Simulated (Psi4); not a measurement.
**CHFNSi (SMILES N#C[SiH]F): USCAN/def2-TZVP (sweep point 3)**

What is the vertical ionisation energy of CHFNSi at USCAN/def2-TZVP (sweep point 3)? 

The calculation is run with Psi4 1.11.

## (1) The molecule

CHFNSi: 5 atoms, total charge 0, spin state doublet. As SMILES, `N#C[SiH]F`. The shape is that of a PBE0-D4/def2-TZVP optimisation.

Bond lengths: N1–C2 1.154 Å, C2–Si3 1.837 Å, Si3–F4 1.591 Å, Si3–H5 1.482 Å. Angles: N1–C2–Si3 173.9°, C2–Si3–F4 108.1°, C2–Si3–H5 109.3°, F4–Si3–H5 109.8°.

## (2) The energy at USCAN/def2-TZVP (sweep point 3)

The input, input.dat:

```
memory 1600 MB

molecule {
  0 2
  N      1.347400    -1.164000     1.391300
  C      0.713800    -0.590000     0.616200
  Si    -0.146100     0.297600    -0.743500
  F     -1.590300    -0.347100    -0.917700
  H     -0.274900     1.730000    -0.387600
  units angstrom
  symmetry c1
}

set {
  reference uks
  puream true
  scf_type pk
  dft_radial_points 35
  dft_spherical_points 110
  maxiter 150
}

energy('scan/def2-TZVP')
```

The run is started by

```console
$ psi4 input.dat output.dat -n 1
```

output.dat:

```text
[...]
  Running in c1 symmetry.
[...]
  Nuclear repulsion =  130.764801251187777
[...]
  Multiplicity = 2
[...]
  Nalpha       = 19
  Nbeta        = 18
[...]
    Number of basis functions: 136
[...]
   @UKS iter   1:  -482.50025175321809   -3.33036e-01   6.31217e-03 ADIIS/DIIS
[...]
   @UKS iter  12:  -482.84003013002638   -7.83840e-08   6.25716e-07 DIIS
[...]
   @S^2 Observed:                7.550852159E-01
[...]
    Orbital Energies [Eh]
    ---------------------
    Alpha Occupied:
       1A    -65.936940     2A    -24.549846     3A    -14.181047
       4A    -10.088474     5A     -5.300116     6A     -3.647550
       7A     -3.644035     8A     -3.641877     9A     -1.187274
      10A     -0.896141    11A     -0.592102    12A     -0.492976
      13A     -0.451870    14A     -0.442355    15A     -0.397120
      16A     -0.356292    17A     -0.345929    18A     -0.340789
      19A     -0.242998
    Alpha Virtual:
      20A     -0.088258    21A     -0.053479    22A      0.010533
      23A      0.028747    24A      0.059013    25A      0.105889
[...]
  @UKS Final Energy:  -482.84003013002638
   => Energetics <=
    Nuclear Repulsion Energy =            130.7648012511877766
    One-Electron Energy =                -925.9471012212475216
    Two-Electron Energy =                 356.3853092920677454
    DFT Exchange-Correlation Energy =     -44.0430394520344208
    Empirical Dispersion Energy =           0.0000000000000000
    VV10 Nonlocal Energy =                  0.0000000000000000
    Total Energy =                       -482.8400301300263777
[...]
 Multipole Moments:
 ------------------------------------------------------------------------------------
     Multipole            Electronic (a.u.)      Nuclear  (a.u.)        Total (a.u.)
 ------------------------------------------------------------------------------------
 L = 1.  Multiply by 2.5417464519 to convert [e a0] to [Debye]
 Dipole X            :         -1.5091044            1.2366637           -0.2724407
 Dipole Y            :         -1.1556008            1.9626300            0.8070292
 Dipole Z            :         -1.2993429            0.4841691           -0.8151738
 Magnitude           :                                                    1.1789946
[...]
```

It took 10 s on 1 thread of Intel Xeon Platinum 8375C at 2.90GHz (Ice Lake), shared host; peak memory 0.94 GiB.

## (3) The singlet cation

The input, job.inp:

```
memory 1.6 GB

molecule m {
  1 1
  N      1.347400    -1.164000     1.391300
  C      0.713800    -0.590000     0.616200
  Si    -0.146100     0.297600    -0.743500
  F     -1.590300    -0.347100    -0.917700
  H     -0.274900     1.730000    -0.387600
  units angstrom
  symmetry c1
}

set puream true
set scf_type pk
set dft_radial_points 35
set dft_spherical_points 110

energy('scan/def2-TZVP')
```

The run is started by

```console
$ psi4 -i job.inp -o job.out -n 1
```

job.out:

```text
[...]
  Running in c1 symmetry.
[...]
  Nuclear repulsion =  130.764801251187777
[...]
  Multiplicity = 1
[...]
  Nalpha       = 18
  Nbeta        = 18
[...]
    Number of basis functions: 136
[...]
   @RKS iter   1:  -482.21992266275521   -5.27074e-02   5.58890e-03 ADIIS/DIIS
[...]
   @RKS iter  11:  -482.47796799294122   -1.17950e-08   1.87814e-07 DIIS
[...]
    Orbital Energies [Eh]
    ---------------------
    Doubly Occupied:
       1A    -66.257587     2A    -24.806155     3A    -14.421818
       4A    -10.326429     5A     -5.613584     6A     -3.961554
       7A     -3.956467     8A     -3.954456     9A     -1.434409
      10A     -1.127451    11A     -0.841719    12A     -0.737151
      13A     -0.697988    14A     -0.680700    15A     -0.641865
      16A     -0.579257    17A     -0.570433    18A     -0.560832
[...]
  @RKS Final Energy:  -482.47796799294122
   => Energetics <=
    Nuclear Repulsion Energy =            130.7648012511877766
    One-Electron Energy =                -916.2399762289769569
    Two-Electron Energy =                 346.6856354457640350
    DFT Exchange-Correlation Energy =     -43.6884284609161213
    Empirical Dispersion Energy =           0.0000000000000000
    VV10 Nonlocal Energy =                  0.0000000000000000
    Total Energy =                       -482.4779679929412168
[...]
 Multipole Moments:
 ------------------------------------------------------------------------------------
     Multipole            Electronic (a.u.)      Nuclear  (a.u.)        Total (a.u.)
 ------------------------------------------------------------------------------------
 L = 1.  Multiply by 2.5417464519 to convert [e a0] to [Debye]
 Dipole X            :         -0.9180301            1.2366637            0.3186336
 Dipole Y            :         -0.5841033            1.9626300            1.3785267
 Dipole Z            :         -1.9488376            0.4841691           -1.4646685
 Magnitude           :                                                    2.0364471
[...]
```

Run time: 8.1 s. Hardware: 1 thread of Intel Xeon Platinum 8375C at 2.90GHz (Ice Lake), shared host; peak memory 0.94 GiB.

## (4) What came out

Level: USCAN/def2-TZVP (sweep point 3).

```
                                          quantity          value
                      doublet CHFNSi: total energy  -482.84003 Eh
                     doublet CHFNSi: dipole moment         3.00 D
doublet CHFNSi: HOMO energy (highest over α and β)       -6.61 eV
 doublet CHFNSi: LUMO energy (lowest over α and β)       -4.18 eV
                              doublet CHFNSi: ⟨S²⟩          0.755
                      singlet cation: total energy  -482.47797 Eh
                       singlet cation: HOMO energy      -15.26 eV
                       singlet cation: LUMO energy      -12.74 eV
                     singlet cation: HOMO–LUMO gap        2.52 eV
vertical ionisation energy (to the singlet cation)       9.852 eV
```

Removing an electron at fixed nuclei costs 9.85 eV (951 kJ/mol). Only the singlet of the ionised species was computed; a triplet could lie lower.
